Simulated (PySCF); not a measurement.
# C5H7FN2S: runs on many settings

Which settings matter for C5H7FN2S (`CCCc1nsc(F)n1`)?

Programs: PySCF 2.14.0, with density-fitted response routines of our own. Each step states its level of theory. These are calculated values for one molecule in the gas phase, unless marked as measured. Atoms are numbered from 0 throughout.

### 1 The starting structure

16 atoms, charge 0, multiplicity 1; geometry from: GFN2-xTB.

Bonds of the start (Å): C0–C1 1.52, C1–C2 1.53, C2–C3 1.48, C3–N4 1.30, N4–S5 1.63, S5–C6 1.75, C6–F7 1.31, C6–N8 1.28, N8–C3 1.36, C0–H9 1.09, C0–H10 1.09, C0–H11 1.09, C1–H12 1.09, C1–H13 1.09, C2–H14 1.09, C2–H15 1.09.

### 2 TDDFT and polarisability: PBE0/def2-SVPD

What the job is given:

```
{"job": {"kind": "uv", "xc": "PBE0", "basis": "def2-SVPD", "nstates": 3, "ntriplets": 5, "tda": false, "grid": 1, "scf": {"conv": 1e-08}}, "charge": 0, "multiplicity": 1}
C     -2.569422     0.239799     0.271383
C     -1.084438     0.383535     0.574126
C     -0.259134    -0.658543    -0.190267
C      1.188856    -0.479246     0.080045
N      1.887928    -1.371289     0.725156
S      3.440047    -0.891398     0.896931
C      3.056763     0.581494     0.041090
F      3.956437     1.506899    -0.192126
N      1.829475     0.649684    -0.323614
H     -2.760404     0.378268    -0.790434
H     -2.922643    -0.748128     0.558360
H     -3.140481     0.982631     0.822762
H     -0.914541     0.257162     1.645271
H     -0.739985     1.379659     0.292039
H     -0.430105    -0.534402    -1.261467
H     -0.545952    -1.667182     0.106819
```

With the program's defaults for keys left out, this is: TDDFT PBE0/def2-SVPD, vertical, gas phase, core orbitals frozen in the response.

Started as:

```bash
$ OMP_NUM_THREADS=1 python probes_run.py task.json out
```

This one command runs all jobs of the session in turn.

The log of the run:

```text
final grid: 65064 points
cycle   1  E = -801.2034081427  dE =  1.567e+00  |g| = 6.399e-01  |ddm| = 6.386e+00
cycle   2  E = -801.0467224219  dE =  1.567e-01  |g| = 1.073e+00  |ddm| = 3.056e+00
cycle   3  E = -801.2900696985  dE = -2.433e-01  |g| = 1.570e-01  |ddm| = 2.249e+00
cycle   4  E = -801.2952912637  dE = -5.222e-03  |g| = 6.311e-02  |ddm| = 3.307e-01
cycle   5  E = -801.2961316796  dE = -8.404e-04  |g| = 1.858e-02  |ddm| = 1.129e-01
cycle   6  E = -801.2961940559  dE = -6.238e-05  |g| = 6.939e-03  |ddm| = 4.183e-02
cycle   7  E = -801.2962039111  dE = -9.855e-06  |g| = 2.477e-03  |ddm| = 1.591e-02
cycle   8  E = -801.2962053655  dE = -1.454e-06  |g| = 3.450e-04  |ddm| = 4.996e-03
cycle   9  E = -801.2962053945  dE = -2.893e-08  |g| = 1.416e-04  |ddm| = 9.017e-04
cycle  10  E = -801.2962053987  dE = -4.246e-09  |g| = 4.878e-05  |ddm| = 3.244e-04
converged SCF energy = -801.2962053987

Static polarisability (au): isotropic 90.173, principal 66.284 84.686 119.548

Singlet excitations
state   eV       nm        f      main configurations
  1   5.5297    224.2   0.00171   H-1->L 0.96
  2   5.7201    216.8   0.00005   H->L+1 0.94
  3   5.8247    212.9   0.10669   H->L 0.90

Triplet excitations (Tamm-Dancoff, eV): 4.0406 5.0575 5.2718 5.4611 5.8572
```

It took 36 s on 1 thread of Arm Neoverse V2, shared host; peak memory 0.95 GiB.

Frontier orbitals and where they lie:

| orbital | eV | atoms |
| --- | --- | --- |
| HOMO−3 | -9.34 | N8 29 %, N4 14 %, S5 13 % |
| HOMO−2 | -9.19 | N8 32 %, N4 19 %, S5 18 % |
| HOMO−1 | -8.57 | N4 46 %, N8 30 %, S5 8 % |
| HOMO | -7.82 | S5 32 %, N4 21 %, C3 15 % |
| LUMO | -1.23 | C6 25 %, S5 24 %, N4 17 % |
| LUMO+1 | -0.44 | S5 66 %, N4 12 %, C6 10 % |
| LUMO+2 | 0.56 | N8 18 %, C3 16 %, S5 13 % |

With each of the 3 states as a Gaussian band of 0.4 eV half-width at 1/e, the curve within the window shown has maxima at 213 nm (ε 4,400) L/(mol cm). Beyond the last state computed it falls off for lack of states. The curve at chosen wavelengths:

```tsv
nm	ε (L/mol/cm)
202	2470
204	3026
206	3535
208	3951
210	4232
212	4357
214	4319
216	4133
218	3825
220	3431
222	2987
224	2529
226	2086
227	1877
229	1492
231	1161
233	884
235	660
237	484
239	349
241	248
243	174
245	120
247	82
249	55
251	37
```

Leading natural transition orbitals of singlet state 3: the hole lies on S5 38 %; C3 18 %; N4 16 %; the particle on C6 33 %; S5 24 %; N4, N8 about 13 % each.

Leading natural transition orbitals of singlet state 1: the hole lies on N4 47 %; N8 37 %; S5 6 %; the particle on C6 29 %; S5 22 %; N4 19 %.

Further results of this job:

| property | computed |
| --- | --- |
| dipole moment (D) | 0.58 |
| polarisability (Å³) | 13.36 |
| HOMO–LUMO gap (eV) | 6.58 |
| −ε(HOMO) (eV) | 7.82 |

Orbitals, density, ELF and potential are computed afterwards from the orbital file.

Frontier orbitals at PBE0/def2-SVPD, with the share of their density that lies nearest to each atom:

| orbital | energy (eV) | lies on |
| --- | --- | --- |
| HOMO | -7.82 | S5 36 %; N4 19 %; C3 18 % |
| LUMO | -1.23 | C6 30 %; S5 23 %; N4 17 % |

ELF in a plane through or near 7 of the atoms.

Ten even steps from '0' (0.00) to '9' (1.00):
```
0000000000000000000000000000
0000000000000000000000000000
0000000000100000000000000000
0000010004520013100000000000
0000353127850089800000000000
0003787448960199900141000000
0005899767750399801898200000
0004896566763488505999500000
0002685434726846416999400000
0000258821416879766785100000
0000026246773165293754100000
0001335358661068575587300000
0004787567871099933688400000
0004867514761099910376300000
0002588501530099900022000000
0000255300100048500000000000
0000011000000000000000000000
0000000000000000000000000000
0000000000000000000000000000
0000000000000000000000000000
```
The map spans 13.1 Å across and 8.5 Å up, centred on the molecule. Atoms in the plane (x, y in Å): C0 (2.6, -0.2), C3 (-1.2, 0.5), C6 (-3.1, -0.6), F7 (-4.0, -1.5), H10 (2.9, 0.8), H13 (0.7, -1.4), H15 (0.5, 1.7).

On the surface of density 0.002 e/bohr³ the electrostatic potential runs from -1.20 V near N4 to 1.11 V near S5.

### 3 Shielding tensors: KT2/cc-pVDZ

Settings changed since step 2:

```diff
@@ -1,2 +1,2 @@
-{"job": {"kind": "uv", "xc": "PBE0", "basis": "def2-SVPD", "nstates": 3, "ntriplets": 5, "tda": false, "grid": 1, "scf": {"conv": 1e-08}}, "charge": 0, "multiplicity": 1}
+{"job": {"kind": "nmr", "xc": "KT2", "basis": "cc-pVDZ", "pop": false, "scf": {"level_shift": 0.2}}, "charge": 0, "multiplicity": 1}
 C     -2.569422     0.239799     0.271383
```

With the program's defaults for keys left out, this is: GIAO KT2/cc-pVDZ NMR shielding, non-relativistic, gas phase.

The log of the run:

```text
final grid: 138984 points
cycle   1  E = -811.7900941572  dE =  1.494e+00  |g| = 8.167e-01  |ddm| = 7.587e+00
cycle   2  E = -811.6862915879  dE =  1.038e-01  |g| = 1.158e+00  |ddm| = 2.632e+00
cycle   3  E = -811.9250919282  dE = -2.388e-01  |g| = 2.672e-01  |ddm| = 1.229e+00
cycle   4  E = -811.9406662721  dE = -1.557e-02  |g| = 7.126e-02  |ddm| = 3.295e-01
cycle   5  E = -811.9417561671  dE = -1.090e-03  |g| = 9.367e-03  |ddm| = 9.648e-02
cycle   6  E = -811.9417782451  dE = -2.208e-05  |g| = 9.508e-03  |ddm| = 2.974e-02
cycle   7  E = -811.9417973504  dE = -1.911e-05  |g| = 3.158e-03  |ddm| = 1.280e-02
cycle   8  E = -811.9417995579  dE = -2.207e-06  |g| = 8.875e-04  |ddm| = 4.550e-03
cycle   9  E = -811.9417997620  dE = -2.041e-07  |g| = 3.138e-04  |ddm| = 1.729e-03
cycle  10  E = -811.9417997861  dE = -2.407e-08  |g| = 1.163e-04  |ddm| = 5.543e-04
cycle  11  E = -811.9417997903  dE = -4.192e-09  |g| = 4.580e-05  |ddm| = 2.480e-04
cycle  12  E = -811.9417997909  dE = -6.366e-10  |g| = 1.301e-05  |ddm| = 8.969e-05
level shift removed, Fock matrix diagonalised once more
converged SCF energy = -811.9417997909

GIAO shielding tensors (ppm)
atom      isotropic    diamagn.    paramagn.     s11        s22        s33       span
  0 C      180.269     244.240     -63.971    170.380    172.996    197.432     27.052
  1 C      167.635     246.580     -78.945    155.128    165.809    181.969     26.842
  2 C      157.348     249.580     -92.232    137.544    155.301    179.198     41.654
  3 C       40.492     254.755    -214.262    -18.878     41.379     98.977    117.855
  4 N        8.873     322.394    -313.522   -135.115     15.563    146.170    281.286
  5 S      279.534    1057.524    -777.990    155.541    341.197    341.864    186.323
  6 C       16.871     262.465    -245.594    -35.961     41.970     44.605     80.566
  7 F      252.112     466.284    -214.172     88.209    278.827    389.302    301.093
  8 N       15.349     331.213    -315.864   -161.046      1.418    205.676    366.721
  9 H       30.653      29.933       0.720     27.027     28.865     36.068      9.042
 10 H       30.691      29.132       1.558     26.634     29.137     36.302      9.668
 11 H       30.349      27.549       2.800     26.214     27.693     37.140     10.926
 12 H       30.091      32.337      -2.246     25.812     30.781     33.680      7.868
 13 H       29.589      33.118      -3.529     24.098     30.466     34.203     10.105
 14 H       28.798      32.773      -3.975     25.668     28.614     32.112      6.445
 15 H       28.951      32.184      -3.233     24.707     29.721     32.424      7.717
```

It took 34 s on 1 thread of Arm Neoverse V2, shared host; peak memory 0.72 GiB.

Shifts follow as δ = σ(reference) − σ, with reference shieldings (ppm) from runs at the same level and on the same kind of geometry: ¹H TMS 31.66, ¹³C TMS 197.8, ¹⁹F CFCl3 157.2, ¹⁵N NH3 273.2. The references are single molecules in the gas phase, so shifts against H2O, NH3, PH3, H3PO4 or CFCl3 are not on the usual liquid scales and can be off by tens of ppm. Atoms listed in one row are averaged.

| atoms | environment | σ (ppm) | δ (ppm) |
| --- | --- | --- | --- |
| C6 | aromatic carbon bearing fluorine | 16.9 | 180.9 |
| C3 | substituted aromatic carbon next to a ring nitrogen | 40.5 | 157.3 |
| C2 | sp3 CH2 on an aromatic ring | 157.3 | 40.4 |
| C1 | sp3 CH2 | 167.6 | 30.1 |
| C0 | methyl carbon | 180.3 | 17.5 |
| H14, H15 | hydrogen on an sp3 CH2 on an aromatic ring | 28.87 | 2.78 |
| H12, H13 | hydrogen on an sp3 CH2 | 29.84 | 1.82 |
| H9, H10, H11 | hydrogen on a methyl carbon | 30.56 | 1.09 |
| N4 | pyridine-type nitrogen of an azole | 8.9 | 264.4 |
| N8 | pyridine-type nitrogen of an azole | 15.3 | 257.9 |
| S5 | aromatic ring sulfur | 280 | – |
| F7 | aryl fluorine | 252.1 | -94.9 |

Ring of atoms C3, N4, S5, C6, N8: NICS(0) -12.0, NICS(1) -10.1, NICS(1)zz -23.8 ppm (means of both faces).

### 4 NMR shieldings: HSE06/pcseg-1

Settings changed since step 3:

```diff
@@ -1,2 +1,2 @@
-{"job": {"kind": "nmr", "xc": "KT2", "basis": "cc-pVDZ", "pop": false, "scf": {"level_shift": 0.2}}, "charge": 0, "multiplicity": 1}
+{"job": {"kind": "nmr", "xc": "HSE06", "basis": "pcseg-1", "pop": false, "scf": {"damp": 0.2}, "grid": 4}, "charge": 0, "multiplicity": 1}
 C     -2.569422     0.239799     0.271383
```

Level: GIAO HSE06/pcseg-1 NMR shielding, non-relativistic, gas phase.

The log of the run:

```text
damping 0.20 in the first 6 cycles
final grid: 366280 points
cycle   1  E = -801.5481249502  dE =  1.589e+00  |g| = 6.241e-01  |ddm| = 4.345e+00
cycle   2  E = -801.5064760586  dE =  4.165e-02  |g| = 7.623e-01  |ddm| = 1.198e+00
cycle   3  E = -801.4172458591  dE =  8.923e-02  |g| = 9.547e-01  |ddm| = 1.517e+00
cycle   4  E = -801.0577450857  dE =  3.595e-01  |g| = 1.555e+00  |ddm| = 2.326e+00
cycle   5  E = -800.5709847146  dE =  4.868e-01  |g| = 2.040e+00  |ddm| = 3.307e+00
cycle   6  E = -791.8817472383  dE =  8.689e+00  |g| = 5.327e+00  |ddm| = 7.694e+00
cycle   7  E = -713.6461768288  dE =  7.824e+01  |g| = 1.310e+01  |ddm| = 3.390e+01
cycle   8  E = -797.0098381727  dE = -8.336e+01  |g| = 4.196e+00  |ddm| = 3.195e+01
cycle   9  E = -800.2656373593  dE = -3.256e+00  |g| = 2.588e+00  |ddm| = 4.850e+00
cycle  10  E = -801.5235210033  dE = -1.258e+00  |g| = 7.800e-01  |ddm| = 2.879e+00
cycle  11  E = -801.6088158638  dE = -8.529e-02  |g| = 3.715e-01  |ddm| = 9.030e-01
cycle  12  E = -801.6319460728  dE = -2.313e-02  |g| = 1.654e-01  |ddm| = 4.460e-01
cycle  13  E = -801.6372841971  dE = -5.338e-03  |g| = 3.616e-02  |ddm| = 1.617e-01
cycle  14  E = -801.6375696351  dE = -2.854e-04  |g| = 2.018e-02  |ddm| = 7.310e-02
cycle  15  E = -801.6376732582  dE = -1.036e-04  |g| = 6.262e-03  |ddm| = 2.772e-02
cycle  16  E = -801.6376819140  dE = -8.656e-06  |g| = 1.579e-03  |ddm| = 6.146e-03
cycle  17  E = -801.6376824483  dE = -5.344e-07  |g| = 4.761e-04  |ddm| = 1.797e-03
cycle  18  E = -801.6376824888  dE = -4.051e-08  |g| = 1.958e-04  |ddm| = 6.229e-04
cycle  19  E = -801.6376824919  dE = -3.088e-09  |g| = 1.066e-04  |ddm| = 2.650e-04
cycle  20  E = -801.6376825039  dE = -1.196e-08  |g| = 2.543e-05  |ddm| = 9.134e-05
cycle  21  E = -801.6376825039  dE = -4.115e-11  |g| = 2.207e-05  |ddm| = 4.059e-05
converged SCF energy = -801.6376825039

GIAO shielding tensors (ppm)
atom      isotropic    diamagn.    paramagn.     s11        s22        s33       span
  0 C      177.738     245.068     -67.330    167.543    169.534    196.136     28.592
  1 C      166.704     248.178     -81.474    154.261    163.795    182.057     27.796
  2 C      152.790     246.332     -93.541    131.653    148.535    178.182     46.529
  3 C       20.479     254.071    -233.592    -52.682     21.383     92.735    145.417
  4 N      -13.849     325.341    -339.190   -186.290    -13.511    158.255    344.545
  5 S      169.851    1057.663    -887.812     -9.786    243.250    276.089    285.875
  6 C       -6.382     259.333    -265.715    -82.791     26.993     36.653    119.444
  7 F      258.173     469.196    -211.023     90.488    287.243    396.788    306.300
  8 N      -13.442     333.003    -346.444   -224.614    -23.804    208.093    432.707
  9 H       30.717      28.958       1.758     26.635     28.946     36.569      9.934
 10 H       30.730      28.606       2.123     26.186     29.176     36.826     10.640
 11 H       30.430      27.536       2.894     25.927     27.573     37.791     11.864
 12 H       30.327      31.805      -1.478     25.751     30.969     34.261      8.510
 13 H       29.747      31.985      -2.238     23.889     30.604     34.748     10.858
 14 H       29.013      31.308      -2.296     25.785     28.702     32.552      6.767
 15 H       29.033      31.562      -2.529     24.343     29.840     32.915      8.572
```

It took 80 s on 1 thread of Arm Neoverse V2, shared host; peak memory 1 GiB.

In short: δ C6 202.8, C3 175.9, C2 43.6, C1 29.7, H14 2.85, H12 1.83 ppm (means over like atoms).

### 5 Shielding tensors: PBE0/pcSseg-1

Settings changed since step 4:

```diff
@@ -1,2 +1,2 @@
-{"job": {"kind": "nmr", "xc": "HSE06", "basis": "pcseg-1", "pop": false, "scf": {"damp": 0.2}, "grid": 4}, "charge": 0, "multiplicity": 1}
+{"job": {"kind": "nmr", "xc": "PBE0", "basis": "pcSseg-1", "pop": true, "scf": {"aux": "def2-qzvpp-jkfit", "level_shift": 0.3}}, "charge": 0, "multiplicity": 1}
 C     -2.569422     0.239799     0.271383
```

Method: GIAO PBE0/pcSseg-1 NMR shielding, non-relativistic, gas phase.

The log of the run:

```text
final grid: 138984 points
cycle   1  E = -801.4534689223  dE =  1.715e+00  |g| = 8.421e-01  |ddm| = 3.725e+00
cycle   2  E = -801.5172675928  dE = -6.380e-02  |g| = 7.828e-01  |ddm| = 1.022e+00
cycle   3  E = -801.6154594480  dE = -9.819e-02  |g| = 1.994e-01  |ddm| = 3.347e-01
cycle   4  E = -801.6237109685  dE = -8.252e-03  |g| = 5.745e-02  |ddm| = 1.437e-01
cycle   5  E = -801.6242939041  dE = -5.829e-04  |g| = 9.241e-03  |ddm| = 4.849e-02
cycle   6  E = -801.6243205615  dE = -2.666e-05  |g| = 5.098e-03  |ddm| = 1.722e-02
cycle   7  E = -801.6243278281  dE = -7.267e-06  |g| = 1.630e-03  |ddm| = 7.269e-03
cycle   8  E = -801.6243289550  dE = -1.127e-06  |g| = 5.200e-04  |ddm| = 3.258e-03
cycle   9  E = -801.6243291999  dE = -2.449e-07  |g| = 2.591e-04  |ddm| = 1.692e-03
cycle  10  E = -801.6243292667  dE = -6.678e-08  |g| = 1.289e-04  |ddm| = 8.021e-04
cycle  11  E = -801.6243292846  dE = -1.794e-08  |g| = 7.383e-05  |ddm| = 4.127e-04
cycle  12  E = -801.6243292897  dE = -5.060e-09  |g| = 3.344e-05  |ddm| = 2.098e-04
cycle  13  E = -801.6243292909  dE = -1.248e-09  |g| = 1.649e-05  |ddm| = 1.037e-04
cycle  14  E = -801.6243292913  dE = -3.231e-10  |g| = 8.792e-06  |ddm| = 5.200e-05
level shift removed, Fock matrix diagonalised once more
converged SCF energy = -801.6243292913

GIAO shielding tensors (ppm)
atom      isotropic    diamagn.    paramagn.     s11        s22        s33       span
  0 C      169.776     245.189     -75.413    159.715    162.105    187.507     27.792
  1 C      158.823     248.200     -89.377    147.780    156.685    172.005     24.225
  2 C      145.611     246.596    -100.985    125.860    142.074    168.898     43.038
  3 C       11.461     253.190    -241.729    -64.226     12.741     85.867    150.093
  4 N      -28.711     325.183    -353.893   -213.207    -26.217    153.292    366.500
  5 S      166.058    1056.030    -889.972     -9.158    249.512    257.819    266.977
  6 C      -14.731     259.279    -274.010    -88.564     18.512     25.859    114.423
  7 F      245.470     468.023    -222.553     70.814    279.066    386.531    315.717
  8 N      -31.113     332.862    -363.975   -246.997    -42.039    195.696    442.693
  9 H       30.607      29.012       1.595     26.486     28.801     36.534     10.048
 10 H       30.621      28.624       1.997     26.073     29.027     36.763     10.690
 11 H       30.307      27.532       2.775     25.747     27.398     37.777     12.030
 12 H       30.196      31.710      -1.514     25.531     30.770     34.287      8.755
 13 H       29.610      31.970      -2.359     23.763     30.383     34.685     10.922
 14 H       28.872      31.299      -2.427     25.575     28.510     32.531      6.956
 15 H       28.881      31.541      -2.660     24.179     29.657     32.806      8.627
```

It took 26 s on 1 thread of Arm Neoverse V2, shared host; peak memory 0.9 GiB.

In short: δ C6 201.7, C3 175.5, C2 41.3, C1 28.1, H14 2.84, H12 1.81 ppm (means over like atoms).

[end of part 1 of 2]
